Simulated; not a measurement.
# Cu3Pt (Pm-3m): relaxation of cell and ions, by script

What cell does Cu3Pt (Pm-3m) relax to? Aim: a relaxation of cell and ions, for Cu3Pt (Pm-3m), run from a script.

Computed with an electronic-structure code, driven from Python. Level of theory: DFT PBE, plane waves, PAW.

### 1 The system

The structure is cubic, space group Pm-3m (No. 221). Conventional cell: a = 3.710 Å, b = 3.710 Å, c = 3.710 Å, α = 90.00°, β = 90.00°, γ = 90.00°. Around Cu (site symmetry 4/mmm) lie 8 Cu at 2.62 Å and 4 Pt at 2.62 Å. Around Pt (site symmetry m-3m) lie 12 Cu at 2.62 Å.

No structure file is read: the coordinates are typed or built in the script.

### 2 The code

vcrelax_cu3pt.py reads:

```python
from dataclasses import dataclass
from pathlib import Path

import dft as az
from ase import Atoms
from ase.neighborlist import neighbor_list
import matplotlib.pyplot as plt
import numpy as np


@dataclass(frozen=True)
class RunConfig:
    occupations: str = "fermi_dirac"
    functional: str = "pbe"


cfg = RunConfig()

def edges_and_angles(cell):
    cell = np.asarray(cell)
    a, b, c = np.linalg.norm(cell, axis=1)
    cosines = cell[1] @ cell[2] / (b * c), cell[0] @ cell[2] / (a * c), cell[0] @ cell[1] / (a * b)
    return (a, b, c, *np.degrees(np.arccos(cosines)))


def main() -> None:
    vectors = np.array([
        [3.71, 0.0, 0.0],
        [0.0, 3.71, 0.0],
        [0.0, 0.0, 3.71],
    ])
    cu3pt = (
        az.Lattice.of(vectors)
        .atom("Cu", (0.0, 0.5, 0.5))
        .atom("Cu", (0.5, 0.0, 0.5))
        .atom("Cu", (0.5, 0.5, 0.0))
        .atom("Pt", (0.0, 0.0, 0.0))
    )

    calc = (
        cu3pt.calculation()
        .occupations(cfg.occupations)
        .kpoints(7)
        .functional(cfg.functional)
        .relax(fix_cell=["c", "angles"])
        .density()
        .potential()
        .electron_localization_function()
        .output_files(volumetric_format="npy")
        .density_of_states(energy_step=0.1, projected=True)
    )
    steps = []


    def collect(event):
        if event["event"] == "relax_step":
            steps.append(event["data"])


    out = calc.session().plan().execute(on_event=collect)
    report = out.report
    for s in steps:
        flag = "" if s["accepted"] else "  (rejected)"
        print("step %2d  E = %.5f eV  Fmax = %.4f eV/A%s" % (s["step"], s["lagrangian_ev"], s["allowed_force_max_ev_ang"], flag))

    first, last = steps[0], steps[-1]
    symbols = [site.symbol for site in out.lattice.sites]
    print(f"energy gained {first['lagrangian_ev'] - last['lagrangian_ev']:.4f} eV in {len(steps) - 1} steps")
    for label, vectors in (("before", first["cell_ang"]), ("after", out.lattice.cell_ang)):
        print(label, "a b c (A) {:.4f} {:.4f} {:.4f}  angles {:.2f} {:.2f} {:.2f}".format(*edges_and_angles(vectors)), f" V = {abs(np.linalg.det(vectors)):.3f} A^3")
    print("final stress (GPa):", np.round(np.diag(report["stress_gpa"]), 3) + 0.0)

    final = Atoms(symbols, positions=last["positions_ang"], cell=out.lattice.cell_ang, pbc=True)
    i, j, d = neighbor_list("ijd", final, 4.0)
    for atom in range(len(final)):
        near = np.argsort(np.where(i == atom, d, np.inf))[:6]
        print(f"{symbols[atom]}{atom}:", ", ".join(f"{symbols[j[m]]} {d[m]:.3f}" for m in near if i[m] == atom))

    print("atom   start x y z (A)              end x y z (A)")
    for symbol, a, b in zip(symbols, first["positions_ang"], last["positions_ang"]):
        print(f"{symbol:3s}", " ".join(f"{v:8.4f}" for v in a), "  ", " ".join(f"{v:8.4f}" for v in b))

    fig, (top, bottom) = plt.subplots(2, 1, sharex=True, figsize=(4.5, 4))
    top.plot([s["lagrangian_ev"] - last["lagrangian_ev"] for s in steps], "o-")
    top.set_ylabel("E - E(final) (eV)")
    bottom.semilogy([max(s["allowed_force_max_ev_ang"], 1e-6) for s in steps], "s-")
    bottom.set(xlabel="step", ylabel="largest force (eV/A)")
    fig.tight_layout()
    fig.savefig("relax.png", dpi=100)

    n_atoms = len(report["lattice"]["sites"])
    print("F =", round(report["free_energy_ev"], 4), "eV for", n_atoms, "atoms")
    print("E(sigma -> 0) =", round(report["energy_sigma0_ev"], 4), "eV, TS =", round(report["entropy_ts_ev"], 5), "eV")
    print("closed by", report["closed_by"], "after", report["n_iterations"], "iterations")

    folder = Path(out.write_results("fields"))
    print("densities in e/A^3, potentials in eV, ELF without unit")
    for name in sorted(p.name for p in folder.glob("*.npy")):
        field = np.load(folder / name)
        print(f"{name:16s} {str(field.shape):16s} min {field.min():10.4f}  mean {field.mean():10.4f}  max {field.max():10.4f}")

    dos = out.density_of_states()
    energy = np.asarray(dos.energies_ev) - dos.fermi_ev
    projected = out.projected_density_of_states()
    step = energy[1] - energy[0]
    for index, site in enumerate(projected.sites):
        for shell in site.shells:
            curve = sum(np.sum(part.g_bin_mean_per_ev, axis=0) for part in shell.curves)
            print(f"site {index} {site.species:2s} {shell.label:3s} filled {curve[energy <= 0].sum() * step:7.3f}  at E_F {np.interp(0, energy, curve):7.3f} /eV")


if __name__ == "__main__":
    main()
```

### 3 What the engine is handed

The package turns the script's settings into the engine's input:

```yaml
crystal:
  lattice:
    - [3.71, 0.0, 0.0]
    - [0.0, 3.71, 0.0]
    - [0.0, 0.0, 3.71]
  atoms:
    - { symbol: Cu, position: [0.0, 0.5, 0.5] }
    - { symbol: Cu, position: [0.5, 0.0, 0.5] }
    - { symbol: Cu, position: [0.5, 0.5, 0.0] }
    - { symbol: Pt, position: [0.0, 0.0, 0.0] }
kpoints:
  mp_grid:
    grid: [7, 7, 7]
hamiltonian:
  xc: pbe
scf:
  occupations:
    method: fermi_dirac
relax:
  cell:
    fix: [c, angles]
output:
  write_density: true
  write_potential: true
  volumetric_format: npy
  elf: true
  dos:
    de: 0.1
    projected: true
```

### 4 The run

Command:

```bash
python vcrelax_cu3pt.py
```

The program printed:

```text
DeckWarning: basis.ecutwfc = 420 eV, auto-derived from the records' recommended cutoffs: set by Cu (normal level)
DeckWarning: crystal.symmetry: narrowed to the stabiliser of the fixed cell quantities (relax.cell.fix) — unitary ops 48 → 16. The narrowing is safe, since a smaller group never makes results wrong: the run goes on under it, on as many k-points as the starting group would need, or more. Excluded: 32 operations that [...]
step  1  E = -32399.09498 eV  Fmax = 0.0000 eV/A
step  2  E = -32399.10047 eV  Fmax = 0.0000 eV/A
step  3  E = -32399.10070 eV  Fmax = 0.0000 eV/A
step  4  E = -32399.10115 eV  Fmax = 0.0000 eV/A
energy gained 0.0062 eV in 3 steps
before a b c (A) 3.7100 3.7100 3.7100  angles 90.00 90.00 90.00  V = 51.065 A^3
after a b c (A) 3.7370 3.7370 3.7100  angles 90.00 90.00 90.00  V = 51.812 A^3
final stress (GPa): [0.008 0.008 0.43 ]
Cu0: Cu 2.633, Cu 2.633, Pt 2.633, Pt 2.633, Pt 2.633, Cu 2.633
Cu1: Cu 2.633, Pt 2.633, Cu 2.633, Pt 2.633, Cu 2.633, Pt 2.633
Cu2: Cu 2.633, Cu 2.633, Cu 2.633, Cu 2.633, Cu 2.633, Cu 2.633
Pt3: Cu 2.633, Cu 2.633, Cu 2.633, Cu 2.633, Cu 2.633, Cu 2.633
atom   start x y z (A)              end x y z (A)
Cu    0.0000   1.8550   1.8550     -0.0000   1.8685   1.8550
Cu    1.8550   0.0000   1.8550      1.8685  -0.0000   1.8550
Cu    1.8550   1.8550   0.0000      1.8685   1.8685   0.0000
Pt    0.0000   0.0000   0.0000      0.0000  -0.0000   0.0000
F = -32399.1011 eV for 4 atoms
E(sigma -> 0) = -32399.0713 eV, TS = 0.05961 eV
closed by deck_thresholds after 7 iterations
densities in e/A^3, potentials in eV, ELF without unit
elf.npy          (25, 25, 25)     min     0.1484  mean     0.2489  max     0.9125
rho.npy          (25, 25, 25)     min     0.1169  mean     1.4475  max    62.8852
v_es.npy         (25, 25, 25)     min   -72.7285  mean     8.7168  max    21.3915
v_tot.npy        (25, 25, 25)     min  -104.5025  mean    -3.7734  max    12.8959
site 0 Cu 3S  filled   1.997  at E_F   0.000 /eV
site 0 Cu 4S  filled   0.964  at E_F   0.225 /eV
site 0 Cu 3P  filled   5.999  at E_F   0.000 /eV
site 0 Cu 3D  filled   9.755  at E_F   0.248 /eV
site 1 Cu 3S  filled   1.997  at E_F   0.000 /eV
site 1 Cu 4S  filled   0.964  at E_F   0.225 /eV
site 1 Cu 3P  filled   5.999  at E_F   0.000 /eV
site 1 Cu 3D  filled   9.755  at E_F   0.248 /eV
site 2 Cu 3S  filled   1.997  at E_F   0.000 /eV
site 2 Cu 4S  filled   0.959  at E_F   0.226 /eV
site 2 Cu 3P  filled   5.999  at E_F   0.000 /eV
site 2 Cu 3D  filled   9.753  at E_F   0.244 /eV
site 3 Pt 5S  filled   1.982  at E_F   0.001 /eV
site 3 Pt 6S  filled   1.034  at E_F   0.072 /eV
site 3 Pt 5P  filled   5.997  at E_F   0.002 /eV
site 3 Pt 5D  filled   9.213  at E_F   0.393 /eV
```

(Warnings from the package without file and line, shortened.)

Run time: 16 s. Hardware: 1 thread of Intel Xeon Platinum 8488C (Sapphire Rapids), shared host; peak memory 0.55 GiB.

Lines on the test bed's own set-up are left out of the output.

### 5 What the engine kept of the run

From the engine's report, whether the script printed it or not:

| item | value |
| --- | --- |
| SCF cycles in all | 26 |
| k-points solved | 40 |
| plane waves | 1021 |
| bands | 45 |
| valence electrons | 75 |
| free energy (eV) | -32399.10115 |
| Fermi level (eV) | 17.840 |
| pressure (GPa; positive when compressed) | 0.15 |

### 6 Path of the relaxation

Step by step:

| step | energy from step 1 (eV/cell) | largest force component (eV/Å) | pressure (GPa) | volume (Å³) |
| --- | --- | --- | --- | --- |
| 1 | 0.0000 | 0.0000 | 2.69 | 51.06 |
| 2 | -0.0055 | 0.0000 | 0.72 | 51.64 |
| 3 | -0.0057 | 0.0000 | 0.16 | 51.81 |
| 4 | -0.0062 | 0.0000 | 0.15 | 51.81 |

Step 1 is the start. Step 4 repeats the geometry before it on a plane-wave basis chosen anew for that cell, so its energy need not be comparable with the rows above.

|  | before | after | change |
| --- | --- | --- | --- |
| a (Å) | 3.710 | 3.737 | +0.7 % |
| b (Å) | 3.710 | 3.737 | +0.7 % |
| c (Å) | 3.710 | 3.710 | 0.0 % |
| volume (Å³/atom) | 12.77 | 12.95 | +1.5 % |
| shortest distance (Å) | 2.623 | 2.633 | +0.4 % |
| space group (0.01 Å) | Pm-3m | P4/mmm | changed |

### 7 Density of states

From dos.tsv among the run's results, states per cell in windows of 2 eV from the Fermi level (on a coarse mesh the curve is spiky, and it ends where the bands solved end):

| from | to | states |
| --- | --- | --- |
| -10 | -8 | 0.21 |
| -8 | -6 | 1.24 |
| -6 | -4 | 7.32 |
| -4 | -2 | 19.33 |
| -2 | 0 | 14.81 |
| 0 | 2 | 2.08 |
| 2 | 4 | 2.19 |
| 4 | 6 | 1.74 |
| 6 | 8 | 2.55 |

### 8 Density on the grid

Density in a lattice plane of the grid's cell (edges 3.74 and 3.71 Å, at 1.000 of the third edge), which holds Cu and Pt.

Values in e/Å³, 12 rows by 12 columns:
```
 9.88  7.78  3.61  0.97  0.33  0.19  0.15  0.19  0.33  0.97  3.61  7.78
 4.97  3.66  1.56  0.57  0.30  0.23  0.23  0.23  0.30  0.57  1.56  3.66
 1.28  0.99  0.58  0.37  0.34  0.44  0.55  0.44  0.34  0.37  0.58  0.99
 0.36  0.34  0.30  0.34  0.78  2.50  4.19  2.50  0.78  0.34  0.30  0.34
 0.17  0.19  0.23  0.43  2.46 13.05 26.62 13.05  2.46  0.43  0.23  0.19
 0.09  0.15  0.23  0.53  4.08 26.33 58.00 26.33  4.08  0.53  0.23  0.15
 0.17  0.19  0.23  0.43  2.46 13.05 26.62 13.05  2.46  0.43  0.23  0.19
 0.36  0.34  0.30  0.34  0.78  2.50  4.19  2.50  0.78  0.34  0.30  0.34
 1.28  0.99  0.58  0.37  0.34  0.44  0.55  0.44  0.34  0.37  0.58  0.99
 4.97  3.66  1.56  0.57  0.30  0.23  0.23  0.23  0.30  0.57  1.56  3.66
 9.88  7.78  3.61  0.97  0.33  0.19  0.15  0.19  0.33  0.97  3.61  7.78
11.98  9.85  4.89  1.24  0.36  0.17  0.09  0.17  0.36  1.24  4.89  9.85
```
Columns run along the first of these edges and rows up along the second, over one cell in 12 and 12 even steps from the bottom left corner. Atoms in the plane (fractional): Cu at (0.50, 0.50), Pt at (0.00, 0.00).

ELF in the same plane.

Values, 12 rows by 12 columns:
```
0.68 0.66 0.55 0.35 0.26 0.22 0.20 0.22 0.26 0.35 0.55 0.66
0.61 0.56 0.42 0.30 0.26 0.20 0.18 0.20 0.26 0.30 0.42 0.56
0.39 0.35 0.30 0.27 0.20 0.16 0.16 0.16 0.20 0.27 0.30 0.35
0.26 0.26 0.26 0.20 0.17 0.22 0.27 0.22 0.17 0.20 0.26 0.26
0.22 0.22 0.20 0.16 0.22 0.46 0.67 0.46 0.22 0.16 0.20 0.22
0.20 0.20 0.18 0.16 0.26 0.67 0.90 0.67 0.26 0.16 0.18 0.20
0.22 0.22 0.20 0.16 0.22 0.46 0.67 0.46 0.22 0.16 0.20 0.22
0.26 0.26 0.26 0.20 0.17 0.22 0.27 0.22 0.17 0.20 0.26 0.26
0.39 0.35 0.30 0.27 0.20 0.16 0.16 0.16 0.20 0.27 0.30 0.35
0.61 0.56 0.42 0.30 0.26 0.20 0.18 0.20 0.26 0.30 0.42 0.56
0.68 0.66 0.55 0.35 0.26 0.22 0.20 0.22 0.26 0.35 0.55 0.66
0.67 0.68 0.61 0.39 0.26 0.22 0.20 0.22 0.26 0.39 0.61 0.68
```
Columns run along the first of these edges and rows up along the second, over one cell in 12 and 12 even steps from the bottom left corner. Atoms in the plane (fractional): Cu at (0.50, 0.50), Pt at (0.00, 0.00).

Both are smooth fields of the valence electrons: close to the nuclei they are not physical.

### 9 Outcome

| quantity | value |
| --- | --- |
| free energy | -32399.1011 eV (-8099.7753 eV/atom) |
| moves of the relaxation | 2 |
| energy gained (ahead of the last change of basis) | 1.4 meV/atom |
| last largest force component | 0.0000 eV/Å |
| relaxed conventional cell | a = 3.737 Å, b = 3.737 Å, c = 3.710 Å, α = 90.00°, β = 90.00°, γ = 90.00° |
| space group at the end | P4/mmm |

What this shows: The volume grew by 1.5 % over 2 moves, and within 0.02 Å the space group became P4/mmm. Held cell parameters can themselves lower the symmetry. Reading the output:
- Forces vanish by symmetry, so the ions can't move, and the end may be a saddle.
- Part of the cell is held or a pressure is applied, so the end point needn't be the zero-pressure lattice.
- For a metal this k-point mesh is coarse: on a finer one energies can move by several to tens of meV an atom and pressures by half a GPa or more, differences at one mesh by less.
- Projections exist only for the shells that the potentials hold, some of them semicore, and samples at single energies can miss narrow peaks.
- Energies along a relaxation are free energies. Rows at an unchanged volume are solved on a plane-wave basis chosen afresh for that cell, so the energy jumps there and such rows are no steps of the walk.
- The cell relaxed to the group P4/mmm; tensors and edges are in the axes of the typed cell.
- Spin-orbit coupling, which matters for elements this heavy, is left out.
- The fields are valence quantities on the plane-wave grid; their values near the nuclei depend on the potentials.
- The density of states is complete only as far up as bands were computed.
